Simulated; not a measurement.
# SrLi: one candidate structure, part 2 of 3

Aim: relax SrLi from this start, nickel arsenide type (P6_3/mmc, No. 194), and see where it ends.

DFT PBE, scalar-relativistic, plane waves, PAW.

**3. Coarse relaxation (candidate A)**

Input file input.yaml:

```yaml
crystal:
  lattice:
    - [4.0540794389, 0.0, 0.0]
    - [-2.0270397194, 3.510935783, 0.0]
    - [0.0, 0.0, 5.7915425412]
  atoms:
    - { symbol: Li, position: [0.3333333333, 0.6666666667, 0.25] }
    - { symbol: Li, position: [0.6666666667, 0.3333333333, 0.75] }
    - { symbol: Sr, position: [0.0, 0.0, 0.0] }
    - { symbol: Sr, position: [0.0, 0.0, 0.5] }
basis:
  ecutwfc: 420
kpoints:
  mp_grid: { grid: [6, 6, 4] }
hamiltonian:
  xc: pbe
scf:
  occupations: { method: gaussian, width: 0.1 }
  lower_state_search: "off"
output:
  forces: true
  stress: true
  eigenvalues: true
relax:
  adjacent_minimum: "off"
  f_tol: 0.04
  max_steps: 70
  cell: { stress_tol: 0.4 }
```

Command:

```bash
dft run input.yaml --threads 1 --pin off --max-ram 2560MiB --backend cpu --events-out ev --progress --plain --runs-dir out
```

Standard output:

```text
Warning: RAYON_NUM_THREADS=1 ignored (pool sized by the plan → 1); use --threads N
Engine: dft, aarch64-unknown-linux-gnu
Pseudopotentials: kind: paw
Pseudopotential: Li, paw, valence charge 3, recommended cutoff 420 eV (normal), Li.paw
Pseudopotential: Sr, paw, valence charge 10, recommended cutoff 420 eV (normal), Sr.paw
Functional definition: PBE
  parameter kappa = 0.804
  parameter beta = 0.06672455060314922
  exchange = pbe_x(kappa = kappa, mu = beta*pi^2/3)
  correlation = pbe_c(beta = beta)
Crystal: 4 atoms, lattice volume = 82.435 Å³
Basis set: ecut = 420 eV, 1651 PW (Γ), exchange–correlation on 60×60×80 points (8 copies of the dense FFT grid, shifted against one another)
Bands: 17, of which v1, the nominal top of the filled ones, is band 13 counted from 1 (12 counted from 0)
Symmetry: 24 space group operations
Space group: P63/mmc (ITA 194), of the structure as read, at distance tolerance 4.4e-5 Å
k-points: 21 of 144
Non-local potential: Li, projectors of the file, l = 0: 3, l = 1: 2, l = 2: 1
Non-local potential: Sr, projectors of the file, l = 0: 3, l = 1: 2, l = 2: 2
PAW form: soft (Blöchl's): semilocal exchange-correlation on the pseudo side does not see the compensation charge
PAW one-centre angular grid: Li, 110 points (default); XC on 64 Gauss nodes
PAW one-centre angular grid: Sr, 110 points (default); XC on 64 Gauss nodes
Initial density: superposition of atomic densities (neutral atoms: chi_scale 0, normalization atom), corrected by the library's trained network
Initial wavefunctions: pseudopotential atomic-orbital guess
Functional: x = pbe(κ = 0.804, μ = 0.2195149727645171), c = pbe(β = 0.06672455060314922)
SCF iter   1: F=—  HF=-7492.281989 eV  |F-HF|=—  |Δ(HF+E_count)|=         —  Δρ=3.91e-3  dr2=1.03e-2  ethr=1.77e-3  ⟨swp⟩=9.1  Hψ=2355  notcnv=0
preconditioner: auto → Kerker (q_TF=auto, 2.251 Å⁻¹)  [metal: Δε(μ)=0.090 eV  Ē_g=2.326 eV  σ=0.100 eV  W_gap=0.47  n_scr=22 (ndim 8)  ℏωp=10.0 eV  f_vac=0.000  D(μ)=5.29/eV (n_scr^D=54)]
SCF iter   2: F=—  HF=-7492.283368 eV  |F-HF|=—  |Δ(HF+E_count)|=   1.38e-3  Δρ=2.47e-3  dr2=4.41e-3  ethr=3.97e-5  ⟨swp⟩=1.6  Hψ=587  notcnv=0
SCF iter   3: F=—  HF=-7492.284171 eV  |F-HF|=—  |Δ(HF+E_count)|=   8.03e-4  Δρ=4.16e-4  dr2=1.92e-4  ethr=1.70e-5  ⟨swp⟩=1.0  Hψ=355  notcnv=0
SCF iter   4: F=—  HF=-7492.284161 eV  |F-HF|=—  |Δ(HF+E_count)|=   9.62e-6  Δρ=1.17e-4  dr2=1.40e-5  ethr=7.40e-7  ⟨swp⟩=2.2  Hψ=531  notcnv=0
SCF iter   5: F=—  HF=-7492.284107 eV  |F-HF|=—  |Δ(HF+E_count)|=   5.44e-5  Δρ=3.15e-5  dr2=8.88e-7  ethr=5.38e-8  ⟨swp⟩=2.2  Hψ=557  notcnv=0
SCF iter   6: F=-7492.284107 eV  HF=-7492.284107 eV  |F-HF|=4.15e-9  |Δ(HF+E_count)|=   1.44e-7  Δρ=5.43e-6  dr2=2.18e-8  ethr=3.85e-10  ⟨swp⟩=7.6  Hψ=2074  notcnv=0
SCF 1 converged in 6 iterations: F = -7492.284107 eV  dr2 = 2.18e-8
relax step   1: F+E_penalty+E_count = -7492.28410717 eV  Δ(F+E_penalty+E_count) = +0.000e0 eV  max|allowed force component| = 8.789e-17 eV/Å  Δτ_max = 0.0000 Å  P = +21.956 GPa  Ω = 82.435 Å³  (6 SCF iters, dr2 threshold 1.00e-7 eV, accepted)
Crystal: 4 atoms, lattice volume = 92.069 Å³
Basis set: ecut = 420 eV, 1779 PW (Γ), exchange–correlation on 60×60×80 points (8 copies of the dense FFT grid, shifted against one another)
Initial density: handed on by an earlier stage of this run
Initial wavefunctions: those handed on with the density
iter 1 solved again at ethr=4.70e-5 eV; its pass at ethr=3.10e-3 eV (dr2=1.22e-2 eV) is discarded
SCF iter   1: F=—  HF=-7493.498304 eV  |F-HF|=—  |Δ(HF+E_count)|=         —  Δρ=4.34e-3  dr2=1.50e-2  ethr=4.70e-5  ⟨swp⟩=2.2  Hψ=2550  notcnv=0
eigensolver tolerance schedule calibrated: the retry pair's looser diagonalisation under-reported the residual by θ = 0.18 (0.10/decade); ethr = c·dr2/N_el runs at the constant in force after the calibration composes with the one it found (an armed cap, an earlier calibration), c = 9.8e-2
preconditioner: auto → Kerker (q_TF=auto, 2.210 Å⁻¹)  [metal: Δε(μ)=0.079 eV  Ē_g=2.258 eV  σ=0.100 eV  W_gap=0.41  n_scr=22 (ndim 8)  ℏωp=9.5 eV  f_vac=0.000  D(μ)=4.79/eV (n_scr^D=40)]
SCF iter   2: F=—  HF=-7493.494482 eV  |F-HF|=—  |Δ(HF+E_count)|=   3.82e-3  Δρ=2.36e-3  dr2=4.91e-3  ethr=4.70e-5  ⟨swp⟩=1.5  Hψ=464  notcnv=0
SCF iter   3: F=—  HF=-7493.492873 eV  |F-HF|=—  |Δ(HF+E_count)|=   1.61e-3  Δρ=3.92e-4  dr2=1.74e-4  ethr=1.84e-5  ⟨swp⟩=2.5  Hψ=617  notcnv=0
SCF iter   4: F=—  HF=-7493.492888 eV  |F-HF|=—  |Δ(HF+E_count)|=   1.52e-5  Δρ=8.43e-5  dr2=9.68e-6  ethr=6.52e-7  ⟨swp⟩=2.0  Hψ=625  notcnv=0
SCF iter   5: F=—  HF=-7493.492884 eV  |F-HF|=—  |Δ(HF+E_count)|=   3.72e-6  Δρ=3.05e-5  dr2=1.16e-6  ethr=3.63e-8  ⟨swp⟩=2.0  Hψ=433  notcnv=0
SCF iter   6: F=-7493.492884 eV  HF=-7493.492884 eV  |F-HF|=1.07e-8  |Δ(HF+E_count)|=   2.48e-7  Δρ=5.72e-6  dr2=3.63e-8  ethr=1.50e-9  ⟨swp⟩=7.1  Hψ=1900  notcnv=0
SCF 2 converged in 6 iterations: F = -7493.492884 eV  dr2 = 3.63e-8
relax step   2: F+E_penalty+E_count = -7493.49288379 eV  Δ(F+E_penalty+E_count) = -1.209e0 eV  max|allowed force component| = 4.163e-17 eV/Å  Δτ_max = 0.0000 Å  P = +16.470 GPa  Ω = 92.069 Å³  energy of the carried Pulay correction = -2.929e-4 eV  (6 SCF iters, dr2 threshold 4.00e-7 eV, accepted)
Crystal: 4 atoms, lattice volume = 101.245 Å³
Basis set: ecut = 420 eV, 1983 PW (Γ), exchange–correlation on 60×60×80 points (8 copies of the dense FFT grid, shifted against one another)
iter 1 solved again at ethr=3.32e-5 eV; its pass at ethr=3.10e-3 eV (dr2=8.63e-3 eV) is discarded
SCF iter   1: F=—  HF=-7494.402017 eV  |F-HF|=—  |Δ(HF+E_count)|=         —  Δρ=3.08e-3  dr2=9.82e-3  ethr=3.32e-5  ⟨swp⟩=2.2  Hψ=2667  notcnv=0
preconditioner: auto → Kerker (q_TF=auto, 2.175 Å⁻¹)  [metal: Δε(μ)=0.044 eV  Ē_g=2.231 eV  σ=0.100 eV  W_gap=0.24  n_scr=22 (ndim 8)  ℏωp=9.0 eV  f_vac=0.000  D(μ)=4.33/eV (n_scr^D=34)]
SCF iter   2: F=—  HF=-7494.399752 eV  |F-HF|=—  |Δ(HF+E_count)|=   2.27e-3  Δρ=1.68e-3  dr2=3.35e-3  ethr=3.32e-5  ⟨swp⟩=1.1  Hψ=374  notcnv=0
SCF iter   3: F=—  HF=-7494.398651 eV  |F-HF|=—  |Δ(HF+E_count)|=   1.10e-3  Δρ=2.72e-4  dr2=1.34e-4  ethr=1.29e-5  ⟨swp⟩=2.8  Hψ=578  notcnv=0
SCF iter   4: F=—  HF=-7494.398661 eV  |F-HF|=—  |Δ(HF+E_count)|=   9.20e-6  Δρ=7.07e-5  dr2=5.95e-6  ethr=5.14e-7  ⟨swp⟩=2.2  Hψ=445  notcnv=0
SCF iter   5: F=-7494.398659 eV  HF=-7494.398659 eV  |F-HF|=5.69e-8  |Δ(HF+E_count)|=   1.93e-6  Δρ=1.83e-5  dr2=2.90e-7  ethr=1.54e-9  ⟨swp⟩=6.0  Hψ=2323  notcnv=0
SCF 3 converged in 5 iterations: F = -7494.398659 eV  dr2 = 2.90e-7
relax step   3: F+E_penalty+E_count = -7494.39865861 eV  Δ(F+E_penalty+E_count) = -9.058e-1 eV  max|allowed force component| = 7.864e-17 eV/Å  Δτ_max = 0.0000 Å  P = +12.402 GPa  Ω = 101.245 Å³  energy of the carried Pulay correction = -5.456e-4 eV  (5 SCF iters, dr2 threshold 4.00e-7 eV, accepted)
[... from here on, the SCF cycles and remarks between the steps are left out ...]
relax step   4: F+E_penalty+E_count = -7495.09946237 eV  Δ(F+E_penalty+E_count) = -7.008e-1 eV  max|allowed force component| = 4.395e-17 eV/Å  Δτ_max = 0.0000 Å  P = +9.250 GPa  Ω = 110.359 Å³  energy of the carried Pulay correction = -7.743e-4 eV  (5 SCF iters, dr2 threshold 4.00e-7 eV, accepted)
relax step   5: F+E_penalty+E_count = -7495.63434834 eV  Δ(F+E_penalty+E_count) = -5.349e-1 eV  max|allowed force component| = 5.089e-17 eV/Å  Δτ_max = 0.0000 Å  P = +6.775 GPa  Ω = 119.471 Å³  energy of the carried Pulay correction = -9.838e-4 eV  (5 SCF iters, dr2 threshold 4.00e-7 eV, accepted)
relax step   6: F+E_penalty+E_count = -7496.03216545 eV  Δ(F+E_penalty+E_count) = -3.978e-1 eV  max|allowed force component| = 2.660e-17 eV/Å  Δτ_max = 0.0000 Å  P = +4.753 GPa  Ω = 128.629 Å³  energy of the carried Pulay correction = -1.178e-3 eV  (5 SCF iters, dr2 threshold 4.00e-7 eV, accepted)
relax step   7: F+E_penalty+E_count = -7496.31858169 eV  Δ(F+E_penalty+E_count) = -2.864e-1 eV  max|allowed force component| = 2.486e-17 eV/Å  Δτ_max = 0.0000 Å  P = +3.070 GPa  Ω = 138.078 Å³  energy of the carried Pulay correction = -1.363e-3 eV  (5 SCF iters, dr2 threshold 4.00e-7 eV, accepted)
relax step   8: F+E_penalty+E_count = -7496.49754955 eV  Δ(F+E_penalty+E_count) = -1.790e-1 eV  max|allowed force component| = 4.395e-17 eV/Å  Δτ_max = 0.0000 Å  P = +1.667 GPa  Ω = 147.312 Å³  energy of the carried Pulay correction = -1.530e-3 eV  (5 SCF iters, dr2 threshold 4.00e-7 eV, accepted)
relax step   9: F+E_penalty+E_count = -7496.58882707 eV  Δ(F+E_penalty+E_count) = -9.128e-2 eV  max|allowed force component| = 3.123e-17 eV/Å  Δτ_max = 0.0000 Å  P = +0.575 GPa  Ω = 154.782 Å³  energy of the carried Pulay correction = -1.661e-3 eV  (5 SCF iters, dr2 threshold 4.00e-7 eV, accepted)
relax step  10: F+E_penalty+E_count = -7496.62774528 eV  Δ(F+E_penalty+E_count) = -3.892e-2 eV  max|allowed force component| = 5.493e-17 eV/Å  Δτ_max = 0.0000 Å  P = +0.282 GPa  Ω = 152.997 Å³  energy of the carried Pulay correction = -1.649e-3 eV  (5 SCF iters, dr2 threshold 4.00e-7 eV, accepted)
relax step  11: F+E_penalty+E_count = -7496.63142849 eV  Δ(F+E_penalty+E_count) = -3.683e-3 eV  max|allowed force component| = 3.643e-17 eV/Å  Δτ_max = 0.0000 Å  P = +0.024 GPa  Ω = 153.524 Å³  energy of the carried Pulay correction = -1.664e-3 eV  (4 SCF iters, dr2 threshold 4.00e-7 eV, accepted)
relax step  12: F+E_penalty+E_count = -7496.82125809 eV  Δ(F+E_penalty+E_count) = -1.898e-1 eV  max|allowed force component| = 4.626e-17 eV/Å  Δτ_max = 0.0000 Å  P = +1.236 GPa  Ω = 153.524 Å³  stress off target by 2.88e0 GPa  SCF on the basis re-selected at this cell (its energy is not comparable with the rows above)  (6 SCF iters)
relax step  13: F+E_penalty+E_count = -7496.89932149 eV  Δ(F+E_penalty+E_count) = -7.806e-2 eV  max|allowed force component| = 2.313e-17 eV/Å  Δτ_max = 0.0000 Å  P = +0.795 GPa  Ω = 157.486 Å³  energy of the carried Pulay correction = -4.938e-5 eV  (5 SCF iters, dr2 threshold 4.00e-7 eV, accepted)
relax step  14: F+E_penalty+E_count = -7496.96089848 eV  Δ(F+E_penalty+E_count) = -6.158e-2 eV  max|allowed force component| = 4.106e-17 eV/Å  Δτ_max = 0.0000 Å  P = +0.457 GPa  Ω = 160.719 Å³  energy of the carried Pulay correction = -9.510e-5 eV  (5 SCF iters, dr2 threshold 4.00e-7 eV, accepted)
relax step  15: F+E_penalty+E_count = -7497.00884797 eV  Δ(F+E_penalty+E_count) = -4.795e-2 eV  max|allowed force component| = 2.313e-18 eV/Å  Δτ_max = 0.0000 Å  P = +0.281 GPa  Ω = 162.186 Å³  energy of the carried Pulay correction = -1.178e-4 eV  (5 SCF iters, dr2 threshold 4.00e-7 eV, accepted)
relax step  16: F+E_penalty+E_count = -7497.05247321 eV  Δ(F+E_penalty+E_count) = -4.363e-2 eV  max|allowed force component| = 6.939e-18 eV/Å  Δτ_max = 0.0000 Å  P = +0.218 GPa  Ω = 162.160 Å³  energy of the carried Pulay correction = -1.180e-4 eV  (5 SCF iters, dr2 threshold 4.00e-7 eV, accepted)
relax step  17: F+E_penalty+E_count = -7497.09930193 eV  Δ(F+E_penalty+E_count) = -4.683e-2 eV  max|allowed force component| = 8.095e-18 eV/Å  Δτ_max = 0.0000 Å  P = +0.232 GPa  Ω = 160.848 Å³  energy of the carried Pulay correction = -9.879e-5 eV  (5 SCF iters, dr2 threshold 4.00e-7 eV, accepted)
relax step  18: F+E_penalty+E_count = -7497.13614480 eV  Δ(F+E_penalty+E_count) = -3.684e-2 eV  max|allowed force component| = 1.272e-17 eV/Å  Δτ_max = 0.0000 Å  P = +0.213 GPa  Ω = 160.039 Å³  energy of the carried Pulay correction = -8.758e-5 eV  (5 SCF iters, dr2 threshold 4.00e-7 eV, accepted)
relax step  19: F+E_penalty+E_count = -7497.17023679 eV  Δ(F+E_penalty+E_count) = -3.409e-2 eV  max|allowed force component| = 1.214e-17 eV/Å  Δτ_max = 0.0000 Å  P = +0.140 GPa  Ω = 160.230 Å³  energy of the carried Pulay correction = -9.097e-5 eV  (5 SCF iters, dr2 threshold 4.00e-7 eV, accepted)
relax step  20: F+E_penalty+E_count = -7497.20236217 eV  Δ(F+E_penalty+E_count) = -3.213e-2 eV  max|allowed force component| = 1.330e-17 eV/Å  Δτ_max = 0.0000 Å  P = +0.217 GPa  Ω = 158.563 Å³  energy of the carried Pulay correction = -6.808e-5 eV  (5 SCF iters, dr2 threshold 4.00e-7 eV, accepted)
relax step  21: F+E_penalty+E_count = -7497.22215045 eV  Δ(F+E_penalty+E_count) = -1.979e-2 eV  max|allowed force component| = 1.503e-17 eV/Å  Δτ_max = 0.0000 Å  P = +0.191 GPa  Ω = 158.621 Å³  energy of the carried Pulay correction = -6.947e-5 eV  (5 SCF iters, dr2 threshold 4.00e-7 eV, accepted)
relax step  22: F+E_penalty+E_count = -7497.22990874 eV  Δ(F+E_penalty+E_count) = -7.758e-3 eV  max|allowed force component| = 2.313e-17 eV/Å  Δτ_max = 0.0000 Å  P = +0.014 GPa  Ω = 160.730 Å³  energy of the carried Pulay correction = -1.001e-4 eV  (5 SCF iters, dr2 threshold 4.00e-7 eV, accepted)
relax step  23: F+E_penalty+E_count = -7497.24836202 eV  Δ(F+E_penalty+E_count) = -1.845e-2 eV  max|allowed force component| = 1.908e-17 eV/Å  Δτ_max = 0.0000 Å  P = +0.157 GPa  Ω = 160.730 Å³  stress off target by 4.05e-1 GPa  SCF on the basis re-selected at this cell (its energy is not comparable with the rows above)  (5 SCF iters)
relax step  24: F+E_penalty+E_count = -7497.25215440 eV  Δ(F+E_penalty+E_count) = -3.792e-3 eV  max|allowed force component| = 1.677e-17 eV/Å  Δτ_max = 0.0000 Å  P = +0.038 GPa  Ω = 162.757 Å³  energy of the carried Pulay correction = -1.959e-5 eV  (4 SCF iters, dr2 threshold 4.00e-7 eV, accepted)
iter 1 solved again at ethr=6.27e-7 eV; its pass at ethr=3.10e-3 eV (dr2=1.63e-4 eV) is discarded
SCF iter   1: F=—  HF=-7497.252196 eV  |F-HF|=—  |Δ(HF+E_count)|=         —  Δρ=2.60e-5  dr2=2.85e-7  ethr=6.27e-7  ⟨swp⟩=3.0  Hψ=3306  notcnv=0
eigensolver tolerance schedule: the retry pair's looser diagonalisation over-reported the residual by 572.22 of it (diagonalisation noise at 0.13 of the residual, at the tolerance the schedule requests for it); recorded, not acted on — ethr = c·dr2/N_el stays at c = 1.0e-1
preconditioner: auto → Kerker (q_TF=auto, 2.010 Å⁻¹)  [metal: Δε(μ)=0.081 eV  Ē_g=2.076 eV  σ=0.100 eV  W_gap=0.43  n_scr=24 (ndim 8)  ℏωp=7.1 eV  f_vac=0.000  D(μ)=2.56/eV (n_scr^D=6)]
SCF iter   2: F=—  HF=-7497.252172 eV  |F-HF|=—  |Δ(HF+E_count)|=   2.42e-5  Δρ=1.35e-5  dr2=1.21e-7  ethr=1.09e-9  ⟨swp⟩=3.0  Hψ=716  notcnv=0
SCF iter   3: F=—  HF=-7497.252174 eV  |F-HF|=—  |Δ(HF+E_count)|=   1.80e-6  Δρ=2.25e-6  dr2=1.11e-8  ethr=4.66e-10  ⟨swp⟩=2.8  Hψ=609  notcnv=0
SCF iter   4: F=-7497.252174 eV  HF=-7497.252174 eV  |F-HF|=2.78e-8  |Δ(HF+E_count)|=   2.32e-8  Δρ=1.87e-6  dr2=1.98e-9  ethr=9.85e-12  ⟨swp⟩=6.0  Hψ=1581  notcnv=0
SCF 25 converged in 4 iterations: F = -7497.252174 eV  dr2 = 1.98e-9
relax step  25: F+E_penalty+E_count = -7497.25217371 eV  Δ(F+E_penalty+E_count) = -1.931e-5 eV  max|allowed force component| = 1.619e-17 eV/Å  Δτ_max = 0.0000 Å  P = +0.038 GPa  Ω = 162.757 Å³  stress off target by 8.18e-2 GPa  SCF on the basis re-selected at this cell (its energy is not comparable with the rows above)  (4 SCF iters)
basis re-selected at this cell: Δ(F+E_penalty+E_count) = -1.931e-5 eV, ΔP = -0.000 GPa vs the last step (what re-selecting the basis moved, of the pressure what is left beyond the Pulay correction that the steps carried, after the strain that the cell walked since its last selection, with what the two solves' SCF thresholds leave and, on support functions, any second-order correction that the steps lacked; it is no measure of the basis error at this ecutwfc). This SCF's stress stands 8.18e-2 GPa from its target on what of the cell is left free (relax.cell.stress_tol is 4.00e-1 GPa) and its largest allowed force component is 1.62e-17 eV/Å (relax.f_tol is 4.00e-2 eV/Å): within both
SCF converged after 4 iterations
Free energy (F): -7497.252174 eV
Harris-Foulkes:  -7497.252174 eV  (|F-HF|=2.78e-8)
Internal energy: -7497.239379 eV  (E = F + TS)
E sigma→0 (E₀):  -7497.245776 eV
Entropy (-TS):   -0.012795 eV (-3.199 meV/atom)
Fermi energy:    3.446145 eV
--- Per-component energies (eV) ---
  E_band       = -472.906090
  E_kinetic    = 524.971606
  E_local      = -1930.995331  (includes V_loc(G=0)·N_el)
  E_nonlocal   = 339.158709
  E_hartree    = 522.215254
  E_xc         = -362.119189
  E_vxc        = -343.816203  (∫ρ·V_xc dr)
  E_paw        = -5431.414558  (= ΣΔE_a)
  E_vpaw       = -106.656094  (= ΣTr[D̂ρ^β])
  E_aug_tail   = 0.000024  (compensation charges beyond the density's cutoff)
  E_ewald      = -1159.055893
  E_smearing   = -0.012795  (= −TS)
  E_closure    = -0.000000  (closes the sum)
  Σ components = -7497.252174   (vs F -7497.252174, Δ=0.00e0)
--- Forces (eV/Å), atoms counted from 1 ---
  atom   1  Li    -0.00000000    -0.00000000    -0.00000000
  atom   2  Li    -0.00000000     0.00000000     0.00000000
  atom   3  Sr    -0.00000000    -0.00000000     0.00000000
  atom   4  Sr     0.00000000     0.00000000     0.00000000
  max |Σ_I F_I| component: 1.16e-17 eV/Å
--- Stress (GPa, compression-positive) ---
        0.015420       0.000000      -0.000000
        0.000000       0.015420       0.000000
       -0.000000       0.000000       0.081834
  P = ⅓ Tr σ = 0.0376 GPa (0.376 kbar)
--- Band table (eV; the first three rows and the last of 21) ---
  k-point 0: bands = ["-43.6996", "-43.6996", "-32.9946", "-32.9946", "-14.9966", "-14.9926", "-14.8683", "-14.8683", "-14.8682", "-14.8682", "-0.0089", "0.7219", "1.6818", "3.4947", "4.2213", "5.5144", "6.0347"]
  k-point 1: bands = ["-43.6996", "-43.6996", "-32.9946", "-32.9946", "-14.9960", "-14.9932", "-14.8683", "-14.8683", "-14.8682", "-14.8682", "0.0599", "0.5380", "1.9571", "3.1058", "4.5681", "5.3871", "6.0477"]
  k-point 2: bands = ["-43.6996", "-43.6996", "-32.9946", "-32.9946", "-14.9946", "-14.9946", "-14.8683", "-14.8683", "-14.8683", "-14.8683", "0.2566", "0.2566", "2.5047", "2.5047", "5.0423", "5.0423", "6.0797"]
  k-point 20: bands = ["-43.6993", "-43.6993", "-32.9726", "-32.9726", "-15.0490", "-15.0490", "-15.0489", "-15.0489", "-14.9512", "-14.9512", "3.6337", "3.6337", "3.7688", "3.7688", "4.1406", "4.1406", "4.2275"]
--- Relaxed structure (22 steps of the walk, 22 accepted, 3 SCFs on fresh bases) ---
  F+E_penalty+E_count = -7497.25217371 eV   max|allowed force component| = 1.619e-17 eV/Å   (the final SCF, on the basis selected at the relaxed cell)
  cell:  # Å, volume = 162.7566 Å³
    - [4.043367881726275, -2.8791191039825154e-11, 0.0]
    - [-2.0216839408382032, 3.5016593024354234, 0.0]
    - [0.0, 0.0, 11.495328352427755]
  atoms:
    - { symbol: Li, position: [0.3333333333333333, 0.6666666666666667, 0.25] }
    - { symbol: Li, position: [0.6666666666666665, 0.3333333333333333, 0.75] }
    - { symbol: Sr, position: [-5.1586553711588245e-34, 9.171099457812133e-35, -1.5425522652551082e-37] }
    - { symbol: Sr, position: [-4.6310019141853255e-34, 3.6598686622674255e-34, 0.5] }
```

Wall time 71 s (1 thread of Arm Neoverse V1, shared host); peak memory 0.39 GiB.

Relaxation path:

```csv
step,E - E(step 1) (eV/cell),largest force component (eV/Å),pressure (GPa),volume (Å³)
1,0.0000,0.0000,21.96,82.43
2,-1.2088,0.0000,16.47,92.07
3,-2.1146,0.0000,12.40,101.25
4,-2.8154,0.0000,9.25,110.36
5,-3.3502,0.0000,6.77,119.47
6,-3.7481,0.0000,4.75,128.63
7,-4.0345,0.0000,3.07,138.08
8,-4.2134,0.0000,1.67,147.31
9,-4.3047,0.0000,0.58,154.78
10,-4.3436,0.0000,0.28,153.00
11,-4.3473,0.0000,0.02,153.52
12,-4.5372,0.0000,1.24,153.52
13,-4.6152,0.0000,0.79,157.49
14,-4.6768,0.0000,0.46,160.72
15,-4.7247,0.0000,0.28,162.19
16,-4.7684,0.0000,0.22,162.16
17,-4.8152,0.0000,0.23,160.85
18,-4.8520,0.0000,0.21,160.04
19,-4.8861,0.0000,0.14,160.23
20,-4.9183,0.0000,0.22,158.56
21,-4.9380,0.0000,0.19,158.62
22,-4.9458,0.0000,0.01,160.73
23,-4.9643,0.0000,0.16,160.73
24,-4.9680,0.0000,0.04,162.76
25,-4.9681,0.0000,0.04,162.76
```

Step 1 is the start. Steps 12, 23, 25 each repeat the geometry before them on a plane-wave basis chosen anew, so the energy can jump there without any move.

|  | before | after | change |
| --- | --- | --- | --- |
| a (Å) | 4.054 | 4.043 | -0.3 % |
| b (Å) | 4.054 | 4.043 | -0.3 % |
| c (Å) | 5.792 | 11.495 | +98.5 % |
| volume (Å³/atom) | 20.61 | 40.69 | +97.4 % |
| shortest distance (Å) | 2.752 | 3.703 | +34.5 % |
| space group (0.01 Å) | P6_3/mmc | P6_3/mmc | same |

The run keeps the 24 symmetry operations of the start, so it could not have lowered the symmetry.

(Part 2 of 3 ends here.)
